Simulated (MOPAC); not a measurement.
# BSiN2H4F (SMILES NB1N[SiH]1F) at PM6-DH+ (COSMO acetone)

What is the energy change on altering one bond length of BSiN2H4F at PM6-DH+ (COSMO acetone)? 

The calculation is run with MOPAC 23.2.5.

4 further runs of the same task are left out: 4 set aside as unsound or not needed.

### Step 1. The system as given

BSiN2H4F: 9 atoms, total charge 0, spin state singlet. SMILES: `NB1N[SiH]1F`. The shape is that of a GFN2-xTB optimisation.

Bond lengths: N1–B2 1.388 Å, B2–N3 1.402 Å, B2–Si4 1.895 Å, N3–Si4 1.760 Å, Si4–F5 1.633 Å, N1–H6 1.006 Å, N1–H7 1.004 Å, N3–H8 1.007 Å, Si4–H9 1.453 Å. Some angles: N1–B2–N3 137.2°, N1–B2–Si4 160.4°, N3–B2–Si4 62.4°, B2–N3–Si4 72.6°, B2–Si4–N3 44.9°, B2–Si4–F5 122.1°, N3–Si4–F5 111.3°, B2–N1–H6 122.6°, B2–N1–H7 124.2°, B2–N3–H8 140.6°.

### Step 2. A single-point energy at PM6-DH+ (COSMO acetone)

The input, calc.py:

```python
from ase.calculators.mopac import MOPAC
from ase import Atoms

mol = Atoms(
    ['N', 'B', 'N', 'Si', 'F', 'H', 'H', 'H', 'H'],
    positions=[
        [0.897590, 0.492210, -1.545890],
        [0.241620, 0.185440, -0.361830],
        [0.091310, -0.932820, 0.470290],
        [-0.838710, 0.380420, 1.182550],
        [-2.437490, 0.049760, 1.171110],
        [1.438730, -0.184690, -2.056660],
        [0.862560, 1.389390, -1.994630],
        [0.355240, -1.903110, 0.524320],
        [-0.610860, 0.523390, 2.610760],
    ],
)
calc = MOPAC(label="job", method="PM6-DH+", task="1SCF GRADIENTS EPS=20.5 DISP PRECISE AUX(PRECISION=6) THREADS=1")
mol.calc = calc
e = mol.get_potential_energy()
print(f"heat of formation: {e:.6f} eV")
print("forces (eV/A):")
for sym, f in zip(mol.get_chemical_symbols(), mol.get_forces()):
    print(f"{sym:2s} {f[0]:10.5f} {f[1]:10.5f} {f[2]:10.5f}")
print("dipole (e A):", mol.get_dipole_moment().round(4))
print("heat of formation (kcal/mol): %.4f" % (calc.get_final_heat_of_formation() / 0.0433641153))
```

Command:

```
$ export ASE_MOPAC_COMMAND="mopac PREFIX.mop > /dev/null 2>&1"
$ python calc.py
```

What it wrote:

```text
heat of formation: -3.409361 eV
forces (eV/A):
N     0.44668    0.09212   -0.89740
B     0.77332    1.69617   -1.92448
N    -1.06697   -0.84987    2.19134
Si   -0.56537   -2.08795    0.78034
F     0.15664    0.49284   -0.15933
H    -0.05179   -0.01608    0.07443
H    -0.07932   -0.04720    0.21870
H     0.23834    0.22529   -0.35439
H     0.14848    0.49469    0.07079
dipole (e A): [ 0.6783  0.0512 -0.37  ]
heat of formation (kcal/mol): -78.6217
```

The calculator wrote job.mop:

```
PM6-DH+ 1SCF GRADIENTS EPS=20.5 DISP PRECISE AUX(PRECISION=6) THREADS=1 RELSCF=0.0001 
Title: ASE calculation

 N  0.89759 1 0.49221 1 -1.54589 1
 B  0.24162 1 0.18544 1 -0.36183 1
 N  0.09131 1 -0.93282 1 0.47029 1
 Si -0.83871 1 0.38042 1 1.18255 1
 F  -2.43749 1 0.04976 1 1.17111 1
 H  1.43873 1 -0.18469 1 -2.05666 1
 H  0.86256 1 1.38939 1 -1.99463 1
 H  0.35524 1 -1.90311 1 0.52432 1
 H  -0.61086 1 0.52339 1 2.61076 1
```

It took 0.26 s on 1 thread of AMD EPYC 7R43 (Zen 3), shared host.

### Step 3. The distorted shape at the same level

The input, mopac_ase.py:

```python
from ase.calculators.mopac import MOPAC
from ase import Atoms

molecule = Atoms(
    ['N', 'B', 'N', 'Si', 'F', 'H', 'H', 'H', 'H'],
    positions=[
        [1.225611, 0.645612, -2.137985],
        [0.241620, 0.185440, -0.361830],
        [0.091310, -0.932820, 0.470290],
        [-0.838710, 0.380420, 1.182550],
        [-2.437490, 0.049760, 1.171110],
        [1.766751, -0.031288, -2.648755],
        [1.190581, 1.542792, -2.586725],
        [0.355240, -1.903110, 0.524320],
        [-0.610860, 0.523390, 2.610760],
    ],
)
pm = MOPAC(label="job", method="PM6-DH+", task="1SCF GRADIENTS DISP EPS=20.5 PRECISE THREADS=1 AUX(PRECISION=6)", charge=0)
molecule.calc = pm
e = molecule.get_potential_energy()
print("energy / eV: %.6f" % e)
print("forces (eV/A):")
for sym, f in zip(molecule.get_chemical_symbols(), molecule.get_forces()):
    print(f"{sym:2s} {f[0]:10.5f} {f[1]:10.5f} {f[2]:10.5f}")
print("heat of formation (kcal/mol): %.4f" % (pm.get_final_heat_of_formation() / 0.0433641153))
```

Command:

```
$ export ASE_MOPAC_COMMAND="mopac PREFIX.mop > /dev/null 2>&1"
$ python mopac_ase.py
```

What it wrote:

```text
energy / eV: 0.033596
forces (eV/A):
N    -1.83372   -1.28241    3.60948
B     2.58589    1.89081   -4.81711
N     0.00631   -0.06514   -0.07144
Si   -0.97985   -1.49181    0.86228
F     0.47494    0.51915   -0.19956
H    -0.36010    0.23611    0.37309
H    -0.17519   -0.38980    0.43053
H     0.13187    0.06198   -0.10081
H     0.14986    0.52110   -0.08646
heat of formation (kcal/mol): 0.7747
```

The calculator wrote job.mop:

```
PM6-DH+ 1SCF GRADIENTS DISP EPS=20.5 PRECISE THREADS=1 AUX(PRECISION=6) RELSCF=0.0001 
Title: ASE calculation

 N  1.225611 1 0.645612 1 -2.137985 1
 B  0.24162 1 0.18544 1 -0.36183 1
 N  0.09131 1 -0.93282 1 0.47029 1
 Si -0.83871 1 0.38042 1 1.18255 1
 F  -2.43749 1 0.04976 1 1.17111 1
 H  1.766751 1 -0.031288 1 -2.648755 1
 H  1.190581 1 1.542792 1 -2.586725 1
 H  0.35524 1 -1.90311 1 0.52432 1
 H  -0.61086 1 0.52339 1 2.61076 1
```

It took 0.28 s on 1 thread of AMD EPYC 7R43 (Zen 3), shared host.

### Step 4. Results

Level: PM6-DH+ (COSMO acetone).

```
                                                         quantity           value
                                        first shape: total energy    -37.28690 Eh
                                       first shape: dipole moment          3.72 D
                                         first shape: HOMO energy        -8.51 eV
                                         first shape: LUMO energy        -0.37 eV
                                       first shape: HOMO–LUMO gap         8.14 eV
                                   first shape: dispersion energy    -1.42 kJ/mol
           first shape: heat of formation at this unrelaxed shape  -78.6 kcal/mol
                            first shape: largest force on an atom      2.679 eV/Å
                                    distorted shape: total energy    -37.16029 Eh
                                   distorted shape: dipole moment          4.07 D
                                     distorted shape: HOMO energy        -8.27 eV
                                     distorted shape: LUMO energy        -0.70 eV
                                   distorted shape: HOMO–LUMO gap         7.57 eV
                               distorted shape: dispersion energy    -1.63 kJ/mol
       distorted shape: heat of formation at this unrelaxed shape    0.8 kcal/mol
                        distorted shape: largest force on an atom      5.785 eV/Å
energy change with the N1–B2 bond stretched from 1.388 to 2.082 Å        3.443 eV
```

In words: With the N1–B2 bond stretched from 1.388 to 2.082 Å the energy rises by 3.44 eV (332 kJ/mol). The first shape isn't relaxed at this level, so the change isn't measured from a minimum. The largest force (first shape) is 2.68 eV/Å: the shape isn't a stationary point for this species at this level.
